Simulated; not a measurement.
# PaS (rocksalt): from the first guess to the electronic structure

Aim: bring PaS (rocksalt) to zero pressure, then compute its bands, density of states and charges. The start comes from a prototype table, not from a measured structure.

Program: an electronic-structure code. Level of theory: DFT PBEsol, scalar-relativistic, plane waves, PAW. These are calculated values, not measurements.

## (1) The structure to begin with

Symmetry: Fm-3m, No. 225, cubic system. The conventional cell has a = 5.972 Å, b = 5.972 Å, c = 5.972 Å, α = 90.00°, β = 90.00°, γ = 90.00°. Pa (site symmetry m-3m) has 6 S at 2.99 Å as nearest neighbours. S (site symmetry m-3m) is surrounded by 6 Pa at 2.99 Å.

As a file:

```xyz
2
Lattice="0.0000 2.9859 2.9859 2.9859 0.0000 2.9859 2.9859 2.9859 0.0000" Properties=species:S:1:pos:R:3 pbc="T T T"
Pa    2.9859    2.9859    2.9859
S     0.0000    0.0000    0.0000
```

The moments start at Pa 2.00 μB.

## (2) The first run (PBEsol, 6×6×6 mesh)

File input.yaml:

```yaml
crystal:
  lattice:
    - [0.0, 2.9858581818, 2.9858581818]
    - [2.9858581818, 0.0, 2.9858581818]
    - [2.9858581818, 2.9858581818, 0.0]
  atoms:
    - { symbol: Pa, position: [0.5, 0.5, 0.5], spin: 2.0 }
    - { symbol: S, position: [0.0, 0.0, 0.0] }
basis:
  ecutwfc: 420
  ecutrho_ratio: 4
kpoints:
  mp_grid: { grid: [6, 6, 6] }
hamiltonian:
  xc: pbesol
scf:
  occupations: { method: gaussian, width: 0.05 }
output:
  forces: true
  stress: true
  eigenvalues: true
  populations: true
magnetization:
  spin_polarized: true
```

Run with:

```console
$ dft run input.yaml --threads 4 --pin off --max-ram 4096MiB --backend cpu --events-out ev --progress --plain --runs-dir out
```

The program printed, cut to the lines that bear on the results:

```text
Warning: RAYON_NUM_THREADS=4 ignored (pool sized by the plan → 4); use --threads N
Pa: projections on atomic orbitals take those of the free atom [Xe 4f14 5d10] 5f2 6s2 6p6 6d1 7s2, of charge +0.00 (hamiltonian.pseudopotentials.projection_atoms); the dataset's partial waves leave at most 6.5e-5 of an orbital's norm unspanned inside its sphere
band count auto-derived: 19 (N_el = 19.0; filled up to band 10; 15 by the electrons, moments and atoms)
[...]
Pseudopotentials: kind: paw
Pseudopotential: Pa, paw, valence charge 13, recommended cutoff 420 eV (normal), Pa.paw
Pseudopotential: S, paw, valence charge 6, recommended cutoff 420 eV (normal), S.paw
Functional definition: PBEsol
[...]
Crystal: 2 atoms, lattice volume = 53.240 Å³
[...]
--- Forces (eV/Å), atoms counted from 1 ---
  atom   1  Pa     0.00000000     0.00000000     0.00000000
  atom   2  S     -0.00000000     0.00000000    -0.00000000
[...]
--- Stress (GPa, compression-positive) ---
      -21.528416      -0.000000       0.000000
        0.000000     -21.528416       0.000000
       -0.000000       0.000000     -21.528416
  P = ⅓ Tr σ = -21.5284 GPa (-215.284 kbar)
--- Band table (eV; the first three rows and the last of 32) ---
  k-point 0 ↑: bands = ["-30.2964", "-6.6286", "-6.6286", "-6.6286", "-1.8864", "8.5822", "8.5822", "8.5822", "12.1136", "12.1136", "12.1136", "12.2228", "12.2500", "13.0095", "13.0095", "13.0095", "13.0703", "13.0703", "13.8185"]
[...]
--- Löwdin populations: 2 sites ---
  site symbol       q [e]    m [muB]
     0     Pa     13.0124     0.8059
     1      S      5.9071    -0.0344
  spilling = 0.004237 (of n_electrons = 19.000000)
```

It took 1.4 s on 4 threads of Arm Neoverse V2, shared host; peak memory 0.39 GiB.

Read off: volume 26.620 Å³/atom, pressure -21.53 GPa, metallic, moments in the atoms' spheres Pa 0.61 μB.

## (3) Stepping to 25.289 Å³/atom (PBEsol, 6×6×6 mesh)

File input.yaml:

```yaml
crystal:
  lattice:
    - [0.0, 2.9352406374, 2.9352406374]
    - [2.9352406374, 0.0, 2.9352406374]
    - [2.9352406374, 2.9352406374, 0.0]
  atoms:
    - { symbol: Pa, position: [0.5, 0.5, 0.5], spin: 0.67 }
    - { symbol: S, position: [0.0, 0.0, 0.0] }
basis:
  ecutwfc: 420
  ecutrho_ratio: 4
kpoints:
  mp_grid: { grid: [6, 6, 6] }
hamiltonian:
  xc: pbesol
scf:
  occupations: { method: gaussian, width: 0.05 }
output:
  forces: true
  stress: true
  eigenvalues: true
  populations: true
magnetization:
  spin_polarized: true
```

Run with:

```console
$ dft run input.yaml --threads 4 --pin off --max-ram 4096MiB --backend cpu --events-out ev --progress --plain --runs-dir out
```

The program printed, cut to the lines that bear on the results:

```text
Warning: where an SCF of this run starts from atoms to list the orders of its open shells, Pa (site 0, from 0) starts with 1.24 μB on its 5f shell, in the place of the 0.67 μB that the deck gives it: an open f shell starts with all that it can hold by Hund's first rule. To start from [...]
Warning: RAYON_NUM_THREADS=4 ignored (pool sized by the plan → 4); use --threads N
[...]
--- Stress (GPa, compression-positive) ---
      -19.890699      -0.000000       0.000000
       -0.000000     -19.890699       0.000000
        0.000000      -0.000000     -19.890699
  P = ⅓ Tr σ = -19.8907 GPa (-198.907 kbar)
--- Band table (eV; the first three rows and the last of 32) ---
  k-point 0 ↑: bands = ["-29.4711", "-5.7862", "-5.7862", "-5.7862", "-1.3076", "9.2392", "9.2392", "9.2392", "12.7940", "12.7940", "12.7940", "12.9881", "13.2418", "13.8083", "13.8083", "13.8577", "13.8577", "13.8577", "14.7534"]
[...]
--- Löwdin populations: 2 sites ---
  site symbol       q [e]    m [muB]
     0     Pa     13.0772     0.7773
     1      S      5.8382    -0.0332
  spilling = 0.004455 (of n_electrons = 19.000000)
```

It took 1.4 s on 4 threads of Arm Neoverse V2, shared host; peak memory 0.38 GiB.

Result: volume 25.289 Å³/atom, pressure -19.89 GPa, no gap, moments in the atoms' spheres Pa 0.57 μB.

## (4) Volume 24.025 Å³/atom (PBEsol, 6×6×6 mesh)

File input.yaml:

```yaml
crystal:
  lattice:
    - [0.0, 2.8854811833, 2.8854811833]
    - [2.8854811833, 0.0, 2.8854811833]
    - [2.8854811833, 2.8854811833, 0.0]
  atoms:
    - { symbol: Pa, position: [0.5, 0.5, 0.5], spin: 0.63 }
    - { symbol: S, position: [0.0, 0.0, 0.0] }
basis:
  ecutwfc: 420
  ecutrho_ratio: 4
kpoints:
  mp_grid: { grid: [6, 6, 6] }
hamiltonian:
  xc: pbesol
scf:
  occupations: { method: gaussian, width: 0.05 }
output:
  forces: true
  stress: true
  eigenvalues: true
  populations: true
magnetization:
  spin_polarized: true
```

Run with:

```console
$ dft run input.yaml --threads 4 --pin off --max-ram 4096MiB --backend cpu --events-out ev --progress --plain --runs-dir out
```

The program printed, cut to the lines that bear on the results:

```text
Warning: where an SCF of this run starts from atoms to list the orders of its open shells, Pa (site 0, from 0) starts with 1.24 μB on its 5f shell, in the place of the 0.63 μB that the deck gives it: an open f shell starts with all that it can hold by Hund's first rule. To start from [...]
Warning: RAYON_NUM_THREADS=4 ignored (pool sized by the plan → 4); use --threads N
[...]
--- Stress (GPa, compression-positive) ---
      -17.684127      -0.000000      -0.000000
       -0.000000     -17.684127      -0.000000
       -0.000000       0.000000     -17.684127
  P = ⅓ Tr σ = -17.6841 GPa (-176.841 kbar)
--- Band table (eV; the first three rows and the last of 32) ---
  k-point 0 ↑: bands = ["-28.6295", "-4.9098", "-4.9098", "-4.9098", "-0.6923", "9.9316", "9.9316", "9.9316", "13.5347", "13.5347", "13.5347", "13.7371", "14.3457", "14.5936", "14.5936", "14.7298", "14.7298", "14.7298", "15.7056"]
[...]
--- Löwdin populations: 2 sites ---
  site symbol       q [e]    m [muB]
     0     Pa     13.1493     0.5404
     1      S      5.7628    -0.0219
  spilling = 0.004626 (of n_electrons = 19.000000)
```

It took 1.3 s on 4 threads of Arm Neoverse V2, shared host; peak memory 0.38 GiB.

In short: volume 24.025 Å³/atom, pressure -17.68 GPa, a metal on this mesh, moments in the atoms' spheres Pa 0.41 μB.

## (5) Stepping to 22.823 Å³/atom (PBEsol, 6×6×6 mesh)

File input.yaml:

```yaml
crystal:
  lattice:
    - [0.0, 2.8365652727, 2.8365652727]
    - [2.8365652727, 0.0, 2.8365652727]
    - [2.8365652727, 2.8365652727, 0.0]
  atoms:
    - { symbol: Pa, position: [0.5, 0.5, 0.5], spin: 0.45 }
    - { symbol: S, position: [0.0, 0.0, 0.0] }
basis:
  ecutwfc: 420
  ecutrho_ratio: 4
kpoints:
  mp_grid: { grid: [6, 6, 6] }
hamiltonian:
  xc: pbesol
scf:
  occupations: { method: gaussian, width: 0.05 }
output:
  forces: true
  stress: true
  eigenvalues: true
  populations: true
magnetization:
  spin_polarized: true
```

Run with:

```console
$ dft run input.yaml --threads 4 --pin off --max-ram 4096MiB --backend cpu --events-out ev --progress --plain --runs-dir out
```

The program printed, cut to the lines that bear on the results:

```text
Warning: where an SCF of this run starts from atoms to list the orders of its open shells, Pa (site 0, from 0) starts with 1.24 μB on its 5f shell, in the place of the 0.45 μB that the deck gives it: an open f shell starts with all that it can hold by Hund's first rule. To start from [...]
Warning: RAYON_NUM_THREADS=4 ignored (pool sized by the plan → 4); use --threads N
[...]
--- Stress (GPa, compression-positive) ---
      -14.151546      -0.000000      -0.000000
        0.000000     -14.151546      -0.000000
        0.000000       0.000000     -14.151546
  P = ⅓ Tr σ = -14.1515 GPa (-141.515 kbar)
--- Band table (eV; the first three rows and the last of 32) ---
  k-point 0 ↑: bands = ["-27.7381", "-3.9968", "-3.9968", "-3.9968", "-0.0422", "10.6604", "10.6604", "10.6604", "14.2721", "14.2721", "14.2721", "14.5335", "15.3954", "15.3954", "15.4837", "15.6549", "15.6549", "15.6549", "16.7424"]
[...]
--- Löwdin populations: 2 sites ---
  site symbol       q [e]    m [muB]
     0     Pa     13.2172     0.4992
     1      S      5.6905    -0.0195
  spilling = 0.004856 (of n_electrons = 19.000000)
```

It took 1.2 s on 4 threads of Arm Neoverse V2, shared host; peak memory 0.37 GiB.

Result: volume 22.823 Å³/atom, pressure -14.15 GPa, metallic, moments in the atoms' spheres Pa 0.37 μB.

## (6) Volume 21.682 Å³/atom (PBEsol, 6×6×6 mesh)

File input.yaml:

```yaml
crystal:
  lattice:
    - [0.0, 2.7884786055, 2.7884786055]
    - [2.7884786055, 0.0, 2.7884786055]
    - [2.7884786055, 2.7884786055, 0.0]
  atoms:
    - { symbol: Pa, position: [0.5, 0.5, 0.5], spin: 0.4 }
    - { symbol: S, position: [0.0, 0.0, 0.0] }
basis:
  ecutwfc: 420
  ecutrho_ratio: 4
kpoints:
  mp_grid: { grid: [6, 6, 6] }
hamiltonian:
  xc: pbesol
scf:
  occupations: { method: gaussian, width: 0.05 }
output:
  forces: true
  stress: true
  eigenvalues: true
  populations: true
magnetization:
  spin_polarized: true
```

Run with:

```console
$ dft run input.yaml --threads 4 --pin off --max-ram 4096MiB --backend cpu --events-out ev --progress --plain --runs-dir out
```

The program printed, cut to the lines that bear on the results:

```text
Warning: where an SCF of this run starts from atoms to list the orders of its open shells, Pa (site 0, from 0) starts with 1.24 μB on its 5f shell, in the place of the 0.40 μB that the deck gives it: an open f shell starts with all that it can hold by Hund's first rule. To start from [...]
Warning: RAYON_NUM_THREADS=4 ignored (pool sized by the plan → 4); use --threads N
[...]
--- Stress (GPa, compression-positive) ---
       -9.319888       0.000000      -0.000000
        0.000000      -9.319888      -0.000000
       -0.000000      -0.000000      -9.319888
  P = ⅓ Tr σ = -9.3199 GPa (-93.199 kbar)
--- Band table (eV; the first three rows and the last of 32) ---
  k-point 0 ↑: bands = ["-26.8060", "-3.0440", "-3.0440", "-3.0440", "0.6465", "11.4268", "11.4268", "11.4268", "15.0337", "15.0337", "15.0337", "15.3652", "16.2291", "16.2291", "16.6288", "16.6288", "16.6288", "16.6789", "17.8445"]
[...]
--- Löwdin populations: 2 sites ---
  site symbol       q [e]    m [muB]
     0     Pa     13.2853     0.4885
     1      S      5.6173    -0.0185
  spilling = 0.005128 (of n_electrons = 19.000000)
```

Wall time 1.2 s (4 threads of Arm Neoverse V2, shared host); peak memory 0.37 GiB.

This gives: volume 21.682 Å³/atom, pressure -9.32 GPa, no gap, moments in the atoms' spheres Pa 0.35 μB.

## (7) Volume 20.598 Å³/atom (PBEsol, 6×6×6 mesh)

File input.yaml:

```yaml
crystal:
  lattice:
    - [0.0, 2.7412071241, 2.7412071241]
    - [2.7412071241, 0.0, 2.7412071241]
    - [2.7412071241, 2.7412071241, 0.0]
  atoms:
    - { symbol: Pa, position: [0.5, 0.5, 0.5], spin: 0.38 }
    - { symbol: S, position: [0.0, 0.0, 0.0] }
basis:
  ecutwfc: 420
  ecutrho_ratio: 4
kpoints:
  mp_grid: { grid: [6, 6, 6] }
hamiltonian:
  xc: pbesol
scf:
  occupations: { method: gaussian, width: 0.05 }
output:
  forces: true
  stress: true
  eigenvalues: true
  populations: true
magnetization:
  spin_polarized: true
```

Run with:

```console
$ dft run input.yaml --threads 4 --pin off --max-ram 4096MiB --backend cpu --events-out ev --progress --plain --runs-dir out
```

The program printed, cut to the lines that bear on the results:

```text
Warning: where an SCF of this run starts from atoms to list the orders of its open shells, Pa (site 0, from 0) starts with 1.24 μB on its 5f shell, in the place of the 0.38 μB that the deck gives it: an open f shell starts with all that it can hold by Hund's first rule. To start from [...]
Warning: RAYON_NUM_THREADS=4 ignored (pool sized by the plan → 4); use --threads N
[...]
--- Stress (GPa, compression-positive) ---
       -2.993628      -0.000000      -0.000000
        0.000000      -2.993628       0.000000
        0.000000       0.000000      -2.993628
  P = ⅓ Tr σ = -2.9936 GPa (-29.936 kbar)
--- Band table (eV; the first three rows and the last of 32) ---
  k-point 0 ↑: bands = ["-25.8306", "-2.0461", "-2.0461", "-2.0461", "1.3781", "12.2338", "12.2338", "12.2338", "15.8284", "15.8284", "15.8284", "16.2336", "17.1012", "17.1012", "17.6570", "17.6570", "17.6570", "17.9386", "19.0145"]
[...]
--- Löwdin populations: 2 sites ---
  site symbol       q [e]    m [muB]
     0     Pa     13.3540     0.4635
     1      S      5.5427    -0.0169
  spilling = 0.005433 (of n_electrons = 19.000000)
```

It took 1.2 s on 4 threads of Arm Neoverse V2, shared host; peak memory 0.37 GiB.

This gives: volume 20.598 Å³/atom, pressure -2.99 GPa, a metal on this mesh, moments in the atoms' spheres Pa 0.32 μB.

## (8) Volume 20.176 Å³/atom (PBEsol, 6×6×6 mesh)

File input.yaml:

```yaml
crystal:
  lattice:
    - [0.0, 2.7223744757, 2.7223744757]
    - [2.7223744757, 0.0, 2.7223744757]
    - [2.7223744757, 2.7223744757, 0.0]
  atoms:
    - { symbol: Pa, position: [0.5, 0.5, 0.5], spin: 0.35 }
    - { symbol: S, position: [0.0, 0.0, 0.0] }
basis:
  ecutwfc: 420
  ecutrho_ratio: 4
kpoints:
  mp_grid: { grid: [6, 6, 6] }
hamiltonian:
  xc: pbesol
scf:
  occupations: { method: gaussian, width: 0.05 }
output:
  forces: true
  stress: true
  eigenvalues: true
  populations: true
magnetization:
  spin_polarized: true
```

Run with:

```console
$ dft run input.yaml --threads 4 --pin off --max-ram 4096MiB --backend cpu --events-out ev --progress --plain --runs-dir out
```

The program printed, cut to the lines that bear on the results:

```text
Warning: where an SCF of this run starts from atoms to list the orders of its open shells, Pa (site 0, from 0) starts with 1.24 μB on its 5f shell, in the place of the 0.35 μB that the deck gives it: an open f shell starts with all that it can hold by Hund's first rule. To start from [...]
Warning: RAYON_NUM_THREADS=4 ignored (pool sized by the plan → 4); use --threads N
[...]
--- Stress (GPa, compression-positive) ---
        0.033273       0.000000       0.000000
        0.000000       0.033273      -0.000000
       -0.000000      -0.000000       0.033273
  P = ⅓ Tr σ = 0.0333 GPa (0.333 kbar)
--- Band table (eV; the first three rows and the last of 32) ---
  k-point 0 ↑: bands = ["-25.4243", "-1.6298", "-1.6298", "-1.6298", "1.6863", "12.5716", "12.5716", "12.5716", "16.1597", "16.1597", "16.1597", "16.5946", "17.4650", "17.4650", "18.0882", "18.0882", "18.0882", "18.4661", "19.5064"]
[...]
--- Löwdin populations: 2 sites ---
  site symbol       q [e]    m [muB]
     0     Pa     13.3821     0.4405
     1      S      5.5122    -0.0158
  spilling = 0.005562 (of n_electrons = 19.000000)
```

It took 1.2 s on 4 threads of Arm Neoverse V2, shared host; peak memory 0.36 GiB.

Result: volume 20.176 Å³/atom, pressure 0.03 GPa, no gap, moments in the atoms' spheres Pa 0.30 μB.

## (9) The same volume on a finer mesh

File input.yaml:

```yaml
crystal:
  lattice:
    - [0.0, 2.7223744757, 2.7223744757]
    - [2.7223744757, 0.0, 2.7223744757]
    - [2.7223744757, 2.7223744757, 0.0]
  atoms:
    - { symbol: Pa, position: [0.5, 0.5, 0.5], spin: 0.33 }
    - { symbol: S, position: [0.0, 0.0, 0.0] }
basis:
  ecutwfc: 420
  ecutrho_ratio: 4
kpoints:
  mp_grid: { grid: [10, 10, 10] }
hamiltonian:
  xc: pbesol
scf:
  occupations: { method: gaussian, width: 0.05 }
  lower_state_search: "off"
output:
  forces: true
  stress: true
  eigenvalues: true
  populations: true
magnetization:
  spin_polarized: true
checkpoint:
  read: start.run
  write: ck
  compress: false
  write_wavefunctions: false
  write_every: 100000
```

It reads its starting density from start.run, saved by an earlier run on this cell.

Run with:

```console
$ dft run input.yaml --threads 4 --pin off --max-ram 4096MiB --backend cpu --events-out ev --progress --plain --runs-dir out
```

The program printed, cut to the lines that bear on the results:

```text
Warning: checkpoint.read: spin seed differs: saved 79b93941bf5f…, current bf15820c5822…; the loaded state replaces the seed-built initial guess (but the starting_ns of a DFT+U solve that opens without the state's occupation matrices), so the run may converge into the producing seed's [...]
Warning: RAYON_NUM_THREADS=4 ignored (pool sized by the plan → 4); use --threads N
Pa: projections on atomic orbitals take those of the free atom [Xe 4f14 5d10] 5f2 6s2 6p6 6d1 7s2, of charge +0.00 (hamiltonian.pseudopotentials.projection_atoms); the dataset's partial waves leave at most 6.5e-5 of an orbital's norm unspanned inside its sphere
band count auto-derived: 19 (N_el = 19.0; filled up to band 10; 14 by the electrons, moments and atoms)
[...]
WARN: the starting moments were not kept: the SCF closed with an absolute magnetisation of 4.4e-6 μB, where they sum to 0.33 μB in size (1 site). That is at most 0.1 of that sum. Measured as dr2_m measures the in/out step, that magnetisation stands 4.6e-12 eV from none, at or under the [...]
--- Forces (eV/Å), atoms counted from 1 ---
  atom   1  Pa     0.00000000    -0.00000000    -0.00000000
  atom   2  S     -0.00000000     0.00000000    -0.00000000
[...]
--- Stress (GPa, compression-positive) ---
       -0.179781      -0.000000       0.000000
       -0.000000      -0.179781       0.000000
       -0.000000      -0.000000      -0.179781
  P = ⅓ Tr σ = -0.1798 GPa (-1.798 kbar)
--- Band table (eV; the first three rows and the last of 94) ---
  k-point 0 ↑: bands = ["-25.3590", "-1.5659", "-1.5659", "-1.5659", "1.6999", "12.5914", "12.5914", "12.5914", "16.2253", "16.2253", "16.2253", "16.6302", "17.5167", "17.5167", "18.1666", "18.1666", "18.1666", "18.5158", "19.5460"]
[...]
--- Löwdin populations: 2 sites ---
  site symbol       q [e]    m [muB]
     0     Pa     13.3846     0.0000
     1      S      5.5094    -0.0000
  spilling = 0.005580 (of n_electrons = 19.000000)
```

It took 1.7 s on 4 threads of Arm Neoverse V2, shared host; peak memory 0.37 GiB.

Result: volume 20.176 Å³/atom, pressure -0.18 GPa, metallic, no moment left.

## (10) Next volume: 20.096 Å³/atom

File input.yaml:

```yaml
crystal:
  lattice:
    - [0.0, 2.7187397925, 2.7187397925]
    - [2.7187397925, 0.0, 2.7187397925]
    - [2.7187397925, 2.7187397925, 0.0]
  atoms:
    - { symbol: Pa, position: [0.5, 0.5, 0.5], spin: 0.05 }
    - { symbol: S, position: [0.0, 0.0, 0.0] }
basis:
  ecutwfc: 420
  ecutrho_ratio: 4
kpoints:
  mp_grid: { grid: [10, 10, 10] }
hamiltonian:
  xc: pbesol
scf:
  occupations: { method: gaussian, width: 0.05 }
output:
  forces: true
  stress: true
  eigenvalues: true
  populations: true
magnetization:
  spin_polarized: true
```

Run with:

```console
$ dft run input.yaml --threads 4 --pin off --max-ram 4096MiB --backend cpu --events-out ev --progress --plain --runs-dir out
```

The program printed, cut to the lines that bear on the results:

```text
Warning: where an SCF of this run starts from atoms to list the orders of its open shells, Pa (site 0, from 0) starts with 1.24 μB on its 5f shell, in the place of the 0.05 μB that the deck gives it: an open f shell starts with all that it can hold by Hund's first rule. To start from [...]
Warning: RAYON_NUM_THREADS=4 ignored (pool sized by the plan → 4); use --threads N
Pa: projections on atomic orbitals take those of the free atom [Xe 4f14 5d10] 5f2 6s2 6p6 6d1 7s2, of charge +0.00 (hamiltonian.pseudopotentials.projection_atoms); the dataset's partial waves leave at most 6.5e-5 of an orbital's norm unspanned inside its sphere
band count auto-derived: 19 (N_el = 19.0; filled up to band 10; 14 by the electrons, moments and atoms)
[...]
WARN: the starting moments were not kept: the SCF closed with an absolute magnetisation of 1.9e-7 μB, where they sum to 0.05 μB in size (1 site). That is at most 0.1 of that sum. Measured as dr2_m measures the in/out step, that magnetisation stands 7.7e-15 eV from none, at or under the [...]
--- Forces (eV/Å), atoms counted from 1 ---
  atom   1  Pa     0.00000000    -0.00000000    -0.00000000
  atom   2  S     -0.00000000    -0.00000000    -0.00000000
[...]
--- Stress (GPa, compression-positive) ---
        0.442370       0.000000      -0.000000
       -0.000000       0.442370       0.000000
       -0.000000      -0.000000       0.442370
  P = ⅓ Tr σ = 0.4424 GPa (4.424 kbar)
--- Band table (eV; the first three rows and the last of 94) ---
  k-point 0 ↑: bands = ["-25.2805", "-1.4852", "-1.4852", "-1.4852", "1.7606", "12.6576", "12.6576", "12.6576", "16.2898", "16.2898", "16.2898", "16.7003", "17.5875", "17.5875", "18.2502", "18.2502", "18.2502", "18.6189", "19.6418"]
[...]
--- Löwdin populations: 2 sites ---
  site symbol       q [e]    m [muB]
     0     Pa     13.3900    -0.0000
     1      S      5.5034    -0.0000
  spilling = 0.005607 (of n_electrons = 19.000000)
```

Run time: 2.1 s. Hardware: 4 threads of Arm Neoverse V2, shared host; peak memory 0.41 GiB.

Result: volume 20.096 Å³/atom, pressure 0.44 GPa, metallic, no moment left.

(Continued in part 2 of 2.)
